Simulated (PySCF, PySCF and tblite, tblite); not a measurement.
# C₅H₆F₂O₂: a scan of ring puckering, part 4 of 4

PySCF and tblite. Atoms count from 0. Earlier steps stand in the parts before.

### 20 Couplings, coordinate held at 7.3: B3LYP/pcJ-1+6-31G*

Job settings and geometry (Å):

```
{"job": {"kind": "j", "xc": "B3LYP", "basis": {"default": "6-31G*", "H": "pcJ-1", "F": "pcJ-1"}, "nuclei": ["H", "F"], "every": 2, "pop": false}, "charge": 0, "multiplicity": 1}
O     -1.855416    -0.261667    -1.778608
C     -1.078835     0.337718    -1.114685
O     -0.766352     1.648809    -1.092399
C      0.109370     1.498599     0.042248
C     -0.044188    -0.035002    -0.037675
C      1.152157    -0.770922    -0.626164
F      2.166214    -0.837451     0.296004
C     -0.560827    -0.748558     1.207475
F     -1.580592    -0.037010     1.778757
H      1.102010     1.903971    -0.155920
H     -0.326960     1.954378     0.931062
H      0.885257    -1.799229    -0.889934
H      1.550013    -0.249474    -1.502604
H      0.230519    -0.836766     1.960033
H     -0.959162    -1.735008     0.947548
```

The program printed:

```text
coarse grid: 13496 points
cycle   1  E = -544.0691645146  dE =  1.520e+00  |g| = 1.114e+00  |ddm| = 3.628e+00
cycle   2  E = -543.4434475806  dE =  6.257e-01  |g| = 2.163e+00  |ddm| = 2.548e+00
cycle   3  E = -544.2658412036  dE = -8.224e-01  |g| = 3.361e-01  |ddm| = 1.968e+00
cycle   4  E = -544.2850897259  dE = -1.925e-02  |g| = 1.391e-01  |ddm| = 3.543e-01
cycle   5  E = -544.2883220044  dE = -3.232e-03  |g| = 3.805e-02  |ddm| = 1.127e-01
cycle   6  E = -544.2886343114  dE = -3.123e-04  |g| = 8.076e-03  |ddm| = 3.903e-02
cycle   7  E = -544.2886452074  dE = -1.090e-05  |g| = 2.569e-03  |ddm| = 6.339e-03
cycle   8  E = -544.2886464104  dE = -1.203e-06  |g| = 6.545e-04  |ddm| = 2.418e-03
final grid: 133896 points
cycle   9  E = -544.2512402411  dE = -9.716e-05  |g| = 9.122e-03  |ddm| = 2.435e-02
cycle  10  E = -544.2512170200  dE =  2.322e-05  |g| = 1.479e-02  |ddm| = 1.714e-02
cycle  11  E = -544.2512555419  dE = -3.852e-05  |g| = 1.908e-03  |ddm| = 1.119e-02
cycle  12  E = -544.2512561645  dE = -6.226e-07  |g| = 6.822e-04  |ddm| = 1.770e-03
cycle  13  E = -544.2512562377  dE = -7.315e-08  |g| = 2.519e-04  |ddm| = 6.373e-04
cycle  14  E = -544.2512562496  dE = -1.190e-08  |g| = 5.915e-05  |ddm| = 2.125e-04
cycle  15  E = -544.2512562502  dE = -6.223e-10  |g| = 1.574e-05  |ddm| = 4.925e-05
converged SCF energy = -544.2512562502

Indirect spin-spin couplings (Hz)
  i      j    bonds     total        FC       PSO       DSO        SD
  6 F    8 F    4     -3.680    -0.484    -1.886    -0.775    -0.536
  6 F    9 H    4      0.831    -0.116     0.602     0.649    -0.304
  6 F   10 H    4      0.828     0.858     0.732    -0.589    -0.174
  6 F   11 H    2     53.888    48.742     9.562    -0.974    -3.443
  6 F   12 H    2     53.917    48.504     9.814    -0.919    -3.481
  6 F   13 H    4      1.951     1.624    -0.903     1.427    -0.197
  6 F   14 H    4      0.411     0.029     1.025    -0.313    -0.330
  8 F    9 H    4      2.160     2.190     1.172    -1.105    -0.097
  8 F   10 H    4      3.280     2.876    -1.005     1.566    -0.158
  8 F   11 H    4     -1.569    -1.383     0.681    -0.981     0.113
  8 F   12 H    4      5.066     5.481     0.923    -1.397     0.060
  8 F   13 H    2     53.535    48.513     9.377    -0.868    -3.488
  8 F   14 H    2     52.455    46.881     9.892    -0.893    -3.425
  9 H   10 H    2     -6.893    -6.484     1.549    -1.958         -
  9 H   11 H    4     -0.570    -0.090     1.058    -1.537         -
  9 H   12 H    4      0.276    -0.206    -1.185     1.668         -
  9 H   13 H    4     -0.298    -0.160     0.239    -0.377         -
  9 H   14 H    4     -0.423     0.111     1.239    -1.772         -
 10 H   11 H    4      1.036     1.581     1.262    -1.807         -
 10 H   12 H    4     -0.493    -0.019     1.008    -1.482         -
 10 H   13 H    4     -0.198    -0.279    -0.278     0.358         -
 10 H   14 H    4     -0.935    -0.472     1.137    -1.600         -
 11 H   12 H    2    -10.904   -10.389     1.285    -1.799         -
 11 H   13 H    4     -0.235    -0.162     0.111    -0.184         -
 11 H   14 H    4      0.272    -0.229    -1.252     1.754         -
 12 H   13 H    4     -1.018    -0.561     1.121    -1.578         -
 12 H   14 H    4     -0.821    -0.385     0.939    -1.375         -
 13 H   14 H    2    -10.542   -10.014     1.270    -1.799         -
```

It took 47 s on 1 thread of Intel Xeon Platinum 8259CL at 2.50GHz, shared host; peak memory 0.91 GiB.

In short: HOMO -7.90 eV, LUMO -0.24 eV; dipole 2.76 D.

### 21 Couplings, coordinate held at 34.1: B3LYP/pcJ-1+6-31G*

Job settings and geometry (Å):

```
{"job": {"kind": "j", "xc": "B3LYP", "basis": {"default": "6-31G*", "H": "pcJ-1", "F": "pcJ-1"}, "nuclei": ["H", "F"], "every": 2, "pop": false}, "charge": 0, "multiplicity": 1}
O     -2.129391     0.026446    -1.529615
C     -1.089014     0.384965    -1.110661
O     -0.293610     1.454058    -1.402795
C      0.073637     1.463764    -0.000945
C     -0.046924    -0.073864    -0.023676
C      1.156904    -0.758694    -0.643603
F      2.185849    -0.803604     0.263703
C     -0.522886    -0.790572     1.233467
F     -1.527832    -0.076271     1.829909
H      1.064620     1.894824     0.154456
H     -0.675154     1.959025     0.614776
H      0.922277    -1.793609    -0.912373
H      1.522482    -0.211245    -1.517242
H      0.287612    -0.874953     1.966101
H     -0.928358    -1.778972     0.992914
```

The program printed:

```text
coarse grid: 13496 points
cycle   1  E = -544.0413501211  dE =  1.541e+00  |g| = 1.121e+00  |ddm| = 3.631e+00
cycle   2  E = -543.4030788835  dE =  6.383e-01  |g| = 2.189e+00  |ddm| = 2.514e+00
cycle   3  E = -544.2442351578  dE = -8.412e-01  |g| = 3.120e-01  |ddm| = 1.909e+00
cycle   4  E = -544.2603934227  dE = -1.616e-02  |g| = 1.373e-01  |ddm| = 3.413e-01
cycle   5  E = -544.2635202173  dE = -3.127e-03  |g| = 3.886e-02  |ddm| = 1.141e-01
cycle   6  E = -544.2638371673  dE = -3.170e-04  |g| = 8.474e-03  |ddm| = 3.905e-02
cycle   7  E = -544.2638491014  dE = -1.193e-05  |g| = 2.653e-03  |ddm| = 7.103e-03
cycle   8  E = -544.2638503980  dE = -1.297e-06  |g| = 6.443e-04  |ddm| = 2.529e-03
final grid: 133896 points
cycle   9  E = -544.2264808164  dE = -9.556e-05  |g| = 9.254e-03  |ddm| = 2.240e-02
cycle  10  E = -544.2264550768  dE =  2.574e-05  |g| = 1.531e-02  |ddm| = 1.758e-02
cycle  11  E = -544.2264963937  dE = -4.132e-05  |g| = 2.100e-03  |ddm| = 1.161e-02
cycle  12  E = -544.2264971727  dE = -7.790e-07  |g| = 6.617e-04  |ddm| = 1.884e-03
cycle  13  E = -544.2264972410  dE = -6.829e-08  |g| = 2.345e-04  |ddm| = 6.156e-04
cycle  14  E = -544.2264972511  dE = -1.010e-08  |g| = 5.779e-05  |ddm| = 2.079e-04
cycle  15  E = -544.2264972517  dE = -5.871e-10  |g| = 1.593e-05  |ddm| = 5.126e-05
converged SCF energy = -544.2264972517

Indirect spin-spin couplings (Hz)
  i      j    bonds     total        FC       PSO       DSO        SD
  6 F    8 F    4     -3.625    -0.293    -2.003    -0.759    -0.569
  6 F    9 H    4      0.831    -0.098     0.363     0.785    -0.220
  6 F   10 H    4      0.862     1.029     0.997    -0.986    -0.178
  6 F   11 H    2     54.790    49.573     9.652    -0.952    -3.483
  6 F   12 H    2     53.547    48.628     9.318    -0.856    -3.542
  6 F   13 H    4      2.060     1.744    -0.935     1.435    -0.184
  6 F   14 H    4      0.252    -0.111     1.026    -0.352    -0.311
  8 F    9 H    4      0.826     0.846     0.909    -0.741    -0.187
  8 F   10 H    4      2.139     2.008    -1.352     1.601    -0.118
  8 F   11 H    4     -1.483    -1.273     0.665    -0.996     0.121
  8 F   12 H    4      4.708     5.013     1.032    -1.392     0.055
  8 F   13 H    2     52.892    47.519     9.747    -0.875    -3.499
  8 F   14 H    2     52.715    46.721    10.310    -0.910    -3.406
  9 H   10 H    2     -4.350    -3.929     1.520    -1.941         -
  9 H   11 H    4     -0.972    -0.461     1.163    -1.673         -
  9 H   13 H    4     -0.163    -0.154    -0.073     0.064         -
  9 H   14 H    4     -0.949    -0.424     1.195    -1.719         -
 10 H   11 H    4      0.881     1.448     1.307    -1.874         -
 10 H   12 H    4     -0.814    -0.276     1.151    -1.689         -
 10 H   13 H    4     -0.295    -0.185     0.221    -0.331         -
 10 H   14 H    4     -1.015    -0.592     1.064    -1.487         -
 11 H   12 H    2    -10.881   -10.372     1.265    -1.774         -
 11 H   13 H    4     -0.235    -0.160     0.112    -0.187         -
 11 H   14 H    4      0.230    -0.225    -1.151     1.606         -
 12 H   13 H    4     -0.996    -0.543     1.109    -1.562         -
 12 H   14 H    4     -0.828    -0.390     0.940    -1.378         -
 13 H   14 H    2    -11.020   -10.486     1.287    -1.821         -
```

Run time: 48 s. Hardware: 1 thread of Intel Xeon Platinum 8259CL at 2.50GHz, shared host; peak memory 0.91 GiB.

Key values: HOMO -7.92 eV, LUMO -0.43 eV; dipole 2.30 D.

### 22 The scan in numbers

Job settings and geometry (Å):

```
{"job": {"smiles": "O=C1OCC1(CF)CF", "charge": 0, "mult": 1, "motion": "ring puckering", "what": "4-membered ring", "atoms": [1, 2, 3, 4], "ring": [1, 2, 3, 4], "study": "scan", "drives": [{"terms": [["t", [1, 2, 3, 4], 1]], "values": [-40, -32, -24, -16, -8, 0, 8, 16, 24, 32, 40]}], "seed": 595, "jobs": [{"kind": "nmr", "xc": "BHandHLYP", "basis": "pcSseg-1", "every": 1}, {"kind": "j", "xc": "B3LYP", "basis": {"default": "6-31G*", "H": "pcJ-1", "F": "pcJ-1"}, "nuclei": ["H", "F"], "every": 2}], "xc": "BHandHLYP", "basis": "pcSseg-1", "kind": "scan"}, "charge": 0, "multiplicity": 1}
O     -1.803858    -0.278267    -1.826695
C     -1.080340     0.333963    -1.115511
O     -0.869160     1.659254    -1.005016
C      0.103083     1.499356     0.046093
C     -0.039349    -0.034590    -0.044408
C      1.157251    -0.781424    -0.618030
F      2.166635    -0.845359     0.309401
C     -0.568126    -0.740436     1.200706
F     -1.591110    -0.026373     1.761737
H      1.071178     1.912672    -0.236839
H     -0.252707     1.944818     0.975195
H      0.886018    -1.810647    -0.873377
H      1.563401    -0.271308    -1.497176
H      0.218105    -0.826014     1.959020
H     -0.965434    -1.727657     0.942987
```

The program printed:

```text
coordinate    xTB      DFT (kcal/mol)
   -33.80   16.337   19.120
   -27.40   10.286   11.821
   -20.80    5.775    6.513
   -14.00    2.659    2.932
    -6.90    0.775    0.844
     0.20    0.000    0.000
     7.30    0.301    0.309
    14.30    1.744    1.887
    21.10    4.443    4.926
    27.70    8.569    9.704
    34.10   14.242   16.558
```

Shieldings (ppm) of atoms that vary much, hydrogens weighed ten times:

| coordinate (°) | DFT energy (kcal/mol) | O2 | O0 | F6 | C4 | C3 |
| --- | --- | --- | --- | --- | --- | --- |
| -33.8 | 19.12 | 74.7 | -86.4 | 446.9 | 114.4 | 119.8 |
| -27.4 | 11.82 | 72.8 | -95.6 | 447.2 | 116.5 | 119.1 |
| -20.8 | 6.51 | 71.1 | -99.8 | 446.6 | 117.9 | 118.9 |
| -14.0 | 2.93 | 70.3 | -100.8 | 445.3 | 118.9 | 119.2 |
| -6.9 | 0.84 | 70.5 | -100.9 | 443.5 | 119.3 | 119.8 |
| 0.2 | 0.00 | 72.3 | -101.3 | 441.4 | 119.0 | 120.5 |
| 7.3 | 0.31 | 75.4 | -102.9 | 439.8 | 118.3 | 121.3 |
| 14.3 | 1.89 | 79.7 | -105.2 | 438.5 | 117.2 | 122.3 |
| 21.1 | 4.93 | 84.2 | -106.9 | 437.8 | 115.5 | 123.2 |
| 27.7 | 9.70 | 88.6 | -105.0 | 437.8 | 113.5 | 124.3 |
| 34.1 | 16.56 | 92.9 | -96.7 | 438.4 | 111.1 | 125.5 |


| coordinate (°) | F8–H9 | H9–H10 | F8–H10 | F6–H11 | H13–H14 | F6–H12 |
| --- | --- | --- | --- | --- | --- | --- |
| -33.8 | -1.2 | -4.4 | 1.2 | 54.1 | -10.4 | 54.3 |
| -20.8 | 0.7 | -5.4 | 2.6 | 53.5 | -10.0 | 54.5 |
| -6.9 | 2.3 | -7.0 | 3.7 | 53.4 | -10.1 | 54.4 |
| 7.3 | 2.2 | -6.9 | 3.3 | 53.9 | -10.5 | 53.9 |
| 21.1 | 1.5 | -5.3 | 2.6 | 54.5 | -10.8 | 53.5 |
| 34.1 | 0.8 | -4.3 | 2.1 | 54.8 | -11.0 | 53.5 |

### 23 Summary of results

What follows sums up all 4 parts.

```
                   quantity                          value
energy range along the scan  DFT 19.12, xTB 16.34 kcal/mol
             range of σ(O2)               70.3 to 92.9 ppm
```

What this shows: The coupling F8–H9 swings from -1.2 to 2.3 Hz along the coordinate. The DFT energy changes by 19.12 kcal/mol over the points computed, against kT of 0.59 kcal/mol at 298 K.
